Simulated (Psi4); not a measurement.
**BH2SOF (SMILES OB(F)S) at SVWN5/aug-cc-pVDZ**

Aim: the vertical singlet–triplet gap of BH2SOF at SVWN5/aug-cc-pVDZ, from 2 runs. 

Program for the calculation: Psi4 1.11.

1 further run of the same task is left out (it didn't finish).

**1. The system as given**

The species is BH2SOF (6 atoms), meant as a singlet with charge 0. SMILES: `OB(F)S`. The coordinates come from a GFN2-xTB relaxation. This is one conformer, not always the lowest.

Bond lengths: O1–B2 1.328 Å, B2–F3 1.342 Å, B2–S4 1.799 Å, O1–H5 0.958 Å, S4–H6 1.328 Å. Angles: O1–B2–F3 120.2°, O1–B2–S4 120.8°, F3–B2–S4 119.1°, B2–O1–H5 117.8°, B2–S4–H6 95.8°.

**2. Energy and gradient at SVWN5/aug-cc-pVDZ**

File calc.inp:

```
memory 1600 mb

molecule m {
  0 1
  O      2.38517452     1.24965699    -0.29188710
  B      0.25078555    -0.04059132    -0.01022342
  F      0.31361895    -2.55802777     0.28298649
  S     -2.75501282     1.54770459    -0.01640282
  H      3.94030574     0.32236838    -0.27896137
  H     -4.13487194    -0.52111088     0.31448822
  units au
  symmetry c1
}

set {
  basis                aug-cc-pVDZ
  puream               true
  e_convergence        1e-09
  d_convergence        1e-08
  scf_type             pk
  dft_radial_points    99
  dft_spherical_points 590
}

E, wfn = gradient('scf', dft_functional={"name": "SVWN5", "x_functionals": {"LDA_X": {}}, "c_functionals": {"LDA_C_VWN": {}}}, return_wfn=True)
print_variables()
```

Started as:

```console
$ psi4 -i calc.inp -o calc.out -n 1
```

calc.out:

```text
[...]
  Running in c1 symmetry.
[...]
  Nuclear repulsion =  147.245742851278266
[...]
  Multiplicity = 1
[...]
  Nalpha       = 20
  Nbeta        = 20
[...]
    Number of basis functions: 114
[...]
   @RKS iter   1:  -596.35416619259649   -6.95847e-02   7.53704e-03 ADIIS/DIIS
[...]
   @RKS iter  12:  -596.66469087010319   -1.52340e-11   8.50551e-09 DIIS
[...]
    Orbital Energies [Eh]
    ---------------------
    Doubly Occupied:
       1A    -87.732106     2A    -24.122355     3A    -18.655514
       4A     -7.651884     5A     -6.516357     6A     -5.708307
       7A     -5.703772     8A     -5.699647     9A     -1.116185
      10A     -0.970643    11A     -0.692714    12A     -0.553390
      13A     -0.497858    14A     -0.431020    15A     -0.422610
      16A     -0.386868    17A     -0.343799    18A     -0.340527
      19A     -0.308262    20A     -0.249408
[...]
  @RKS Final Energy:  -596.66469087010319
   => Energetics <=
    Nuclear Repulsion Energy =            147.2457428512782656
    One-Electron Energy =               -1119.8167285302652090
    Two-Electron Energy =                 422.6492758849267375
    DFT Exchange-Correlation Energy =     -46.7429810760429305
    Empirical Dispersion Energy =           0.0000000000000000
    VV10 Nonlocal Energy =                  0.0000000000000000
    Total Energy =                       -596.6646908701031862
[...]
 Multipole Moments:
 ------------------------------------------------------------------------------------
     Multipole            Electronic (a.u.)      Nuclear  (a.u.)        Total (a.u.)
 ------------------------------------------------------------------------------------
 L = 1.  Multiply by 2.5417464519 to convert [e a0] to [Debye]
 Dipole X            :          0.8049048           -0.4095486            0.3953561
 Dipole Y            :         -1.5508495            1.2224319           -0.3284176
 Dipole Z            :          0.1339501           -0.1194613            0.0144888
 Magnitude           :                                                    0.5141736
[...]
  -Total Gradient:
     Atom            X                  Y                   Z
    ------   -----------------  -----------------  -----------------
       1        0.000278438695    -0.026239819003     0.003072349201
       2        0.010423905836     0.009783732206    -0.001765234884
       3       -0.000363948060     0.010046753763    -0.001172240556
       4       -0.007945016332    -0.023823061910     0.003301065791
       5       -0.011636134144     0.011925221357    -0.000697545236
       6        0.009254434172     0.018288537032    -0.002737008799
[...]
```

Wall time 56 s (1 thread of AMD EPYC 7R43 (Zen 3), shared host); peak memory 0.72 GiB.

**3. The triplet: the energy at USVWN5/aug-cc-pVDZ**

File job.py:

```python
import psi4

psi4.set_memory('1600 MB')
psi4.set_num_threads(1)
psi4.core.set_output_file('bfh2os.out', False)

geom = psi4.geometry("""
0 3
O
B 1 1.328192
F 2 1.341588 1 120.15587
S 2 1.799012 1 120.76356 3 -179.97936
H 1 0.958156 2 117.79494 3 0.07711
H 4 1.327539 2 95.78495 1 -179.93767
symmetry c1
""")

psi4.set_options({
    'basis': 'aug-cc-pVDZ',
    'reference': 'uks',
    'puream': True,
    'e_convergence': 1e-09,
    'd_convergence': 1e-08,
    'scf_type': 'pk',
    'dft_radial_points': 99,
    'dft_spherical_points': 590,
    'maxiter': 200,
})

E, wfn = psi4.energy('scf', dft_functional={"name": "SVWN5", "x_functionals": {"LDA_X": {}}, "c_functionals": {"LDA_C_VWN": {}}}, return_wfn=True)
psi4.oeprop(wfn, 'QUADRUPOLE', 'MAYER_INDICES', 'DIPOLE')
print(f'total energy {E:.8f} hartree = {E * 27.211386:.5f} eV')
```

Started as:

```console
$ python job.py
```

bfh2os.out:

```text
[...]
  Running in c1 symmetry.
[...]
  Nuclear repulsion =  147.245706283910010
[...]
  Multiplicity = 3
[...]
  Nalpha       = 21
  Nbeta        = 19
[...]
    Number of basis functions: 114
[...]
   @UKS iter   1:  -596.00658277298771    2.77998e-01   8.32447e-03 ADIIS/DIIS
[...]
   @UKS iter  33:  -596.44047172892169   -2.15664e-10   5.25798e-09 DIIS
[...]
   @S^2 Observed:                2.001469203E+00
[...]
    Orbital Energies [Eh]
    ---------------------
    Alpha Occupied:
       1A    -87.845930     2A    -24.152497     3A    -18.696698
       4A     -7.763088     5A     -6.559402     6A     -5.823525
       7A     -5.814303     8A     -5.810782     9A     -1.144689
      10A     -1.007609    11A     -0.787402    12A     -0.591420
      13A     -0.527084    14A     -0.478736    15A     -0.458073
      16A     -0.444665    17A     -0.386839    18A     -0.383410
      19A     -0.367533    20A     -0.358939    21A     -0.078171
    Alpha Virtual:
      22A     -0.076495    23A     -0.056918    24A     -0.031791
      25A     -0.009284    26A     -0.006274    27A     -0.003270
[...]
  @UKS Final Energy:  -596.44047172892169
   => Energetics <=
    Nuclear Repulsion Energy =            147.2457062839100104
    One-Electron Energy =               -1117.2819256139132449
    Two-Electron Energy =                 420.2301561490882023
    DFT Exchange-Correlation Energy =     -46.6344085480067534
    Empirical Dispersion Energy =           0.0000000000000000
    VV10 Nonlocal Energy =                  0.0000000000000000
    Total Energy =                       -596.4404717289216933
[...]
 Multipole Moments:
 ------------------------------------------------------------------------------------
     Multipole            Electronic (a.u.)      Nuclear  (a.u.)        Total (a.u.)
 ------------------------------------------------------------------------------------
 L = 1.  Multiply by 2.5417464519 to convert [e a0] to [Debye]
 Dipole X            :          0.0514284           -0.0000678            0.0513606
 Dipole Y            :         -1.1103986            1.2610232            0.1506247
 Dipole Z            :         -0.1955425           -0.2935364           -0.4890789
 Magnitude           :                                                    0.5143188
 L = 2.  Multiply by 1.3450342976 to convert [e a0^2] to [Debye ang]
 Quadrupole XX       :        -24.5186698            0.0000194          -24.5186505
 Quadrupole XY       :         -0.2744934           -0.0303741           -0.3048675
[...]
```

On the terminal:

```text
total energy -596.44047173 hartree = -16229.97190 eV
```

Run time: 90 s. Hardware: 1 thread of AMD EPYC 7R43 (Zen 3), shared host; peak memory 0.72 GiB.

**4. Outcome**

At SVWN5/aug-cc-pVDZ:

| quantity | value |
| --- | --- |
| singlet: total energy | -596.66469 Eh |
| singlet: dipole moment | 1.31 D |
| singlet: HOMO energy | -6.79 eV |
| singlet: LUMO energy | -1.02 eV |
| singlet: HOMO–LUMO gap | 5.76 eV |
| singlet: largest force on an atom | 1.359 eV/Å |
| triplet: total energy | -596.44047 Eh |
| triplet: dipole moment | 1.31 D |
| triplet: HOMO energy (highest over α and β) | -2.13 eV |
| triplet: ⟨S²⟩ | 2.001 |
| vertical energy of the triplet above the singlet | 6.101 eV |

**Reading.** At this shape the triplet lies 6.10 eV (589 kJ/mol) above the singlet. The largest force (singlet) is 1.36 eV/Å: the shape isn't a stationary point for this species at this level.
